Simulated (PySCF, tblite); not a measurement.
# BGeH4O2 radical: geometry, infrared bands and EPR parameters

What infrared bands and EPR parameters should BGeH4O2 radical (`O[B](O)[GeH2]`) show?

Computed with tblite 0.8.0 and PySCF 2.14.0, with density-fitted response routines of our own, on a single molecule in the gas phase. Atoms are numbered from 0 throughout.

### 1 The starting structure

8 atoms, charge 0, multiplicity 2; geometry from: force field or distance geometry start.

Bonds of the start (Å): O0–B1 1.46, B1–O2 1.45, B1–Ge3 2.02, O0–H4 1.00, O2–H5 0.99, Ge3–H6 1.55, Ge3–H7 1.55.

### 2 Optimising the geometry with GFN2-xTB

The job: settings as JSON, then the geometry in Å.

```
{"job": {"kind": "relax", "xc": "GFN2-xTB", "basis": "xTB"}, "charge": 0, "multiplicity": 2}
O     -1.329200    -1.141200    -0.499700
B     -0.526200    -0.021300    -0.031700
O     -1.039900     1.331500    -0.051300
Ge     1.339100    -0.361500     0.671700
H     -1.833500    -1.448400     0.309400
H     -0.787700     1.684500    -0.944600
H      2.199000    -1.013200    -0.439900
H      1.987400     0.978900     1.117000
```

The run is started by

```console
OMP_NUM_THREADS=1 python probes_run.py task.json out
```

The driver reads the jobs from task.json and runs them one after another.

What it wrote:

```text
step      E/eV     max force
  0    -362.22443    2.833
  1    -362.46476    1.623
  2    -362.56953    0.780
  3    -362.59173    0.601
  4    -362.66615    0.654
  5    -362.68254    0.579
  6    -362.72513    0.374
  7    -362.73091    0.260
  8    -362.73607    0.181
  9    -362.73952    0.129
 10    -362.74144    0.128
 11    -362.74287    0.137
 12    -362.74530    0.196
 13    -362.75284    0.406
 14    -362.66526    2.323
 15    -362.76881    0.524
 16    -362.79044    0.610
 17    -362.70615    1.196
 18    -362.81753    0.730
 19    -362.73716    2.920
 20    -362.89614    0.822
 21    -362.96314    0.920
 22    -363.04284    2.370
 23    -363.16187    1.121
 24    -363.22697    1.079
 25    -363.28556    1.123
 26    -363.31329    0.681
 27    -363.34303    0.664
 28    -363.42261    0.365
 29    -363.43447    0.452
 30    -363.44089    0.293
 31    -363.44909    0.239
 32    -363.45709    0.266
 33    -363.46455    0.375
 34    -363.47650    0.447
 35    -363.48615    0.359
 36    -363.49156    0.242
 37    -363.49526    0.188
 38    -363.49885    0.232
 39    -363.50316    0.237
 40    -363.50666    0.165
 41    -363.50858    0.106
 42    -363.50922    0.071
 43    -363.50951    0.047
 44    -363.50970    0.036
 45    -363.50987    0.047
 46    -363.51009    0.061
 47    -363.51043    0.073
 48    -363.51109    0.102
 49    -363.51233    0.136
 50    -363.51433    0.165
 51    -363.51680    0.185
 52    -363.51938    0.201
 53    -363.52139    0.160
 54    -363.52286    0.157
 55    -363.52407    0.187
 56    -363.52477    0.153
 57    -363.52557    0.160
 58    -363.52677    0.152
 59    -363.52853    0.135
 60    -363.53158    0.116
 61    -363.53448    0.163
 62    -363.53649    0.157
 63    -363.53805    0.130
 64    -363.53887    0.088
 65    -363.53967    0.080
 66    -363.54035    0.090
 67    -363.54104    0.088
 68    -363.54194    0.092
 69    -363.54300    0.080
 70    -363.54397    0.094
 71    -363.54450    0.074
 72    -363.54499    0.069
 73    -363.54543    0.078
 74    -363.54652    0.056
 75    -363.54716    0.058
 76    -363.54773    0.060
 77    -363.54817    0.046
 78    -363.54846    0.048
 79    -363.54879    0.059
 80    -363.54924    0.079
 81    -363.54991    0.090
 82    -363.55069    0.091
 83    -363.55140    0.067
 84    -363.55172    0.037
 85    -363.55181    0.025
 86    -363.55184    0.020
 87    -363.55185    0.012
 88    -363.55186    0.012
 89    -363.55191    0.013
 90    -363.55194    0.017
 91    -363.55197    0.008
```

Along the way: (not every step is listed)

| step | energy from step 0 (eV) | largest force (eV/Å) |
| --- | --- | --- |
| 0 | 0.0000 | 2.8330 |
| 1 | -0.2403 | 1.6228 |
| 2 | -0.3451 | 0.7799 |
| 3 | -0.3673 | 0.6005 |
| 4 | -0.4417 | 0.6545 |
| 5 | -0.4581 | 0.5791 |
| 6 | -0.5007 | 0.3742 |
| 7 | -0.5065 | 0.2602 |
| 8 | -0.5116 | 0.1805 |
| 15 | -0.5444 | 0.5237 |
| 22 | -0.8184 | 2.3696 |
| 29 | -1.2100 | 0.4520 |
| 36 | -1.2671 | 0.2421 |
| 43 | -1.2851 | 0.0467 |
| 50 | -1.2899 | 0.1652 |
| 57 | -1.3011 | 0.1600 |
| 64 | -1.3144 | 0.0876 |
| 71 | -1.3201 | 0.0738 |
| 78 | -1.3240 | 0.0484 |
| 85 | -1.3274 | 0.0251 |
| 86 | -1.3274 | 0.0197 |
| 87 | -1.3274 | 0.0117 |
| 88 | -1.3274 | 0.0116 |
| 89 | -1.3275 | 0.0135 |
| 90 | -1.3275 | 0.0173 |
| 91 | -1.3275 | 0.0083 |

Close pairs (by a distance rule), those that changed most:

| bond | before (Å) | after (Å) | change (Å) |
| --- | --- | --- | --- |
| B1–O2 | 1.447 | 1.338 | -0.109 |
| O0–B1 | 1.455 | 1.349 | -0.106 |
| O0–H4 | 1.002 | 0.956 | -0.046 |
| B1–Ge3 | 2.022 | 2.060 | +0.038 |
| O2–H5 | 0.993 | 0.961 | -0.033 |
| Ge3–H7 | 1.554 | 1.535 | -0.019 |
| Ge3–H6 | 1.549 | 1.557 | +0.008 |

The final coordinates are the input of the step that follows.

### 3 Vibrational analysis with GFN2-xTB

The job: settings as JSON, then the geometry in Å.

```
{"job": {"kind": "ir", "xc": "GFN2-xTB", "basis": "xTB"}, "charge": 0, "multiplicity": 2}
O     -1.358668    -0.753883    -0.453020
B     -0.509590     0.197761    -0.013333
O     -0.813059     1.493798    -0.152844
Ge     1.269763    -0.175054     0.956424
H     -1.100843    -1.666404    -0.330487
H     -1.641118     1.701328    -0.593086
H      1.807158    -1.512771     0.368782
H      2.355415     0.724638     0.348480
```

What it wrote:

```text
mode    cm-1     km/mol
  1      84.0      6.61
  2     176.9      3.08
  3     259.3      7.24
  4     295.7     15.52
  5     470.5     74.83
  6     498.8     17.63
  7     521.7     72.01
  8     564.6     72.03
  9     613.4    220.13
 10     884.4    469.48
 11     926.2     97.47
 12     937.6    156.59
 13    1152.5    449.54
 14    1303.9    287.95
 15    1662.0    759.77
 16    1807.6    863.76
 17    3542.6      7.17
 18    3632.6     21.47
```

Which atoms move in the most intense modes:

```csv
cm⁻¹,km/mol,atoms
613,220.1,"H5 73 %, O2 12 %, B1 12 %"
884,469.5,"H6 44 %, H7 40 %"
926,97.5,"H4 61 %, H5 18 %"
938,156.6,"H5 38 %, O2 30 %, H4 16 %, O0 11 %"
1152,449.5,"B1 54 %, O0 20 %, H5 16 %"
1304,287.9,"B1 69 %, O2 18 %"
1662,759.8,"H6 85 %, H7 13 %"
1808,863.8,"H7 86 %, H6 13 %"
```

### 4 g tensor and hyperfine couplings: B3LYP/def2-TZVP-core+pcH-1

Same as in step 3 but for these lines:

```diff
@@ -1,2 +1,2 @@
-{"job": {"kind": "ir", "xc": "GFN2-xTB", "basis": "xTB"}, "charge": 0, "multiplicity": 2}
+{"job": {"kind": "epr", "basis": "pcH-1"}, "charge": 0, "multiplicity": 2}
 O     -1.358668    -0.753883    -0.453020
```

With the program's defaults for keys left out, this is: UKS B3LYP, def2-TZVP-core on Ge, pcH-1 on B H O, non-relativistic, mean-field spin-orbit, GIAO.

What it wrote:

```text
UKS, coarse grid
  cycle   1  E = -2254.63885625  |g| = 1.46e+00
  cycle   2  E = -2254.32451150  |g| = 1.37e+00
  cycle   3  E = -2254.77370008  |g| = 4.71e-01
  cycle   4  E = -2254.84211094  |g| = 8.82e-02
  cycle   5  E = -2254.84329941  |g| = 2.82e-02
  cycle   6  E = -2254.84348874  |g| = 5.48e-03
  cycle   7  E = -2254.84349665  |g| = 2.99e-03
  cycle   8  E = -2254.84349981  |g| = 4.77e-04
UKS, final grid
  cycle   1  E = -2254.84344403  |g| = 5.13e-04
  cycle   2  E = -2254.84344390  |g| = 8.43e-04
  cycle   3  E = -2254.84344412  |g| = 7.68e-05
  cycle   4  E = -2254.84344413  |g| = 4.28e-05
  cycle   5  E = -2254.84344413  |g| = 1.09e-05
E = -2254.84344413 Eh   <S^2> = 0.7525 (exact 0.7500)
g shifts (ppm)      1          2          3
  rmc          -147       -147       -147
  gc             -8         18         13
  oz_so        -106      21097      28102
  total        -260      20969      27969
hyperfine (MHz)  atom isotope    a_iso     a_fc   dipolar eigenvalues
    0   17O      -2.05      -2.26     -9.44      3.92      5.52
    1   11B      71.12      71.30     -7.50     -6.16     13.66
    2   17O     -14.02     -14.12     -4.98      2.22      2.76
    3  73Ge    -192.35    -194.93    -66.39     32.51     33.89
    4    1H       0.86       0.87     -3.49     -0.66      4.15
    5    1H       6.44       6.46     -2.13     -1.45      3.59
    6    1H      32.30      32.03     -8.44      1.81      6.62
    7    1H      40.58      40.34     -8.49      1.76      6.72
```

Run time: 48 s. Hardware: 1 thread of Intel Xeon at 2.60GHz, shared host; peak memory 0.76 GiB.

Principal g values 2.00206, 2.02329, 2.03029; g(iso) = 2.01855, against 2.00232 for a free electron.

Hyperfine couplings; where a row names several nuclei, a(iso) is their mean (it holds for fast rotation or exchange) and the dipolar term the largest among them:

| nuclei | isotope | a(iso) (MHz) | a(iso) (G, at g = 2.0023) | largest dipolar term (MHz) |
| --- | --- | --- | --- | --- |
| Ge3 | 73Ge | -192.3 | -68.6 | -66.4 |
| B1 | 11B | 71.1 | 25.4 | 13.7 |
| H6, H7 | 1H | 36.4 | 13.0 | -8.5 |
| O0, O2 | 17O | -8.0 | -2.9 | -9.4 |
| H4, H5 | 1H | 3.6 | 1.3 | 4.1 |

Mulliken spin populations:

```
atom  value (e)
  O0       0.01
  B1       0.07
  O2       0.01
 Ge3       0.87
  H4       0.00
  H5       0.00
  H6       0.01
  H7       0.02
```

In first order the couplings over 0.8 MHz of 11B, 1H give 36 distinct lines over 104.7 G, if the averaged nuclei exchange fast; the same motion can average rows kept apart here too.

The fields below are evaluated on a grid from the run's orbitals.

ELF in a plane through or near 7 of the atoms.

Ten even steps from ' ' (0.00) to '@' (1.00):
```
                                                        
                                                        
                                                        
            ..::--::..                                  
        ..--##@@@@%%++..      ::----::                  
        ==%%@@@@@@@@%%::    ..**####++::..              
        ++%%@@@@@@@@@@==    ..##%%%%########++..        
        --##@@@@@@%%**--::....####==**@@@@@@%%==        
        ..::**##--::..::++++--**%%####%%@@%%##::        
          ..----..::::::##%%::--::**==----==::          
      ..==##@@@@++::..--####::..--==::..                
      --%%@@@@@@@@%%**------==%%%%######==::            
      ==@@@@@@@@@@@@##..  ..--##====%%%%**==            
      ::%%@@@@@@@@@@**    --##@@%%##%%%%**--            
        ::**%%@@%%++..    **%%@@@@++--::..              
            ..::....      ++%%%%**::                    
                            --==::                      
                                                        
                                                        
                                                        
```
The map spans 9.6 Å across and 9.1 Å up, centred on the molecule. Atoms in the plane (x, y in Å): O0 (1.1, -1.2), B1 (0.5, 0.0), O2 (1.3, 1.2), H4 (0.6, -1.9), H5 (2.2, 1.1), H6 (-2.2, -0.9), H7 (-2.0, 1.4).

log10 of the density (e/Å³) in the same plane.

Ten even steps from '0' (-4.0) to '9' (2.1):
```
0000000000000000000000000000
0000000000000000000000000000
0000001111110000000000000000
0000112222221112222110000000
0001223333322223343322100000
0012234444433334555443210000
0012345666544446677654321000
0122345666655556797765431000
0122345566655556777665431000
0122345567766667666544320000
0122445666655666665543210000
0123446666555556776643210000
0122345665544557887644210000
0012344554433557776643210000
0011223333323456655432100000
0000112222222344443321000000
0000001111111223322110000000
0000000000000011110000000000
0000000000000000000000000000
0000000000000000000000000000
```
The map spans 9.6 Å across and 9.1 Å up, centred on the molecule. Atoms in the plane (x, y in Å): O0 (1.1, -1.2), B1 (0.5, 0.0), O2 (1.3, 1.2), H4 (0.6, -1.9), H5 (2.2, 1.1), H6 (-2.2, -0.9), H7 (-2.0, 1.4).

On the surface of density 0.002 e/bohr³ the electrostatic potential runs from -1.22 V near O2 to 2.66 V near H4.

The spin density lies nearest to Ge3 66 %; B1 12 %; H6, H7 about 9 % each.

### 5 Summary of results

| quantity | value |
| --- | --- |
| strongest single infrared mode (GFN2-xTB) | 1808 cm⁻¹, 864 km/mol |
| zero-point energy (GFN2-xTB) | 27.6 kcal/mol |
| g(iso) (B3LYP) | 2.01855 |
| ⟨S²⟩ | 0.752 (exact 0.75) |
| largest a(iso) (averaged by class) | 73Ge on Ge3, -192.3 MHz |
| potential on the surface of density 0.002 e/bohr³, 1st and 99th percentile | -1.22 V and 2.66 V |

**Reading.** Relaxing lowered the energy by 1.328 eV in 91 steps; the close pair that moved most is B1–O2, from 1.447 to 1.338 Å. All 18 modes are real, so the xTB geometry is a minimum. The strongest single mode, at 1808 cm⁻¹, moves mainly H7. Unscaled tight-binding wavenumbers are off by several per cent, some by more. Its intensities can rank the bands wrongly. Ge3 carries the largest spin population, 0.87 e. The isotropic g lies 16.2 ppt above the free-electron value. The hyperfine terms hold no scalar relativity, which the heavier nuclei need. These values are for one conformer; the search (at its own cheap level) found 1 more, at 0.45 kcal/mol, and measured spectra average over such forms.
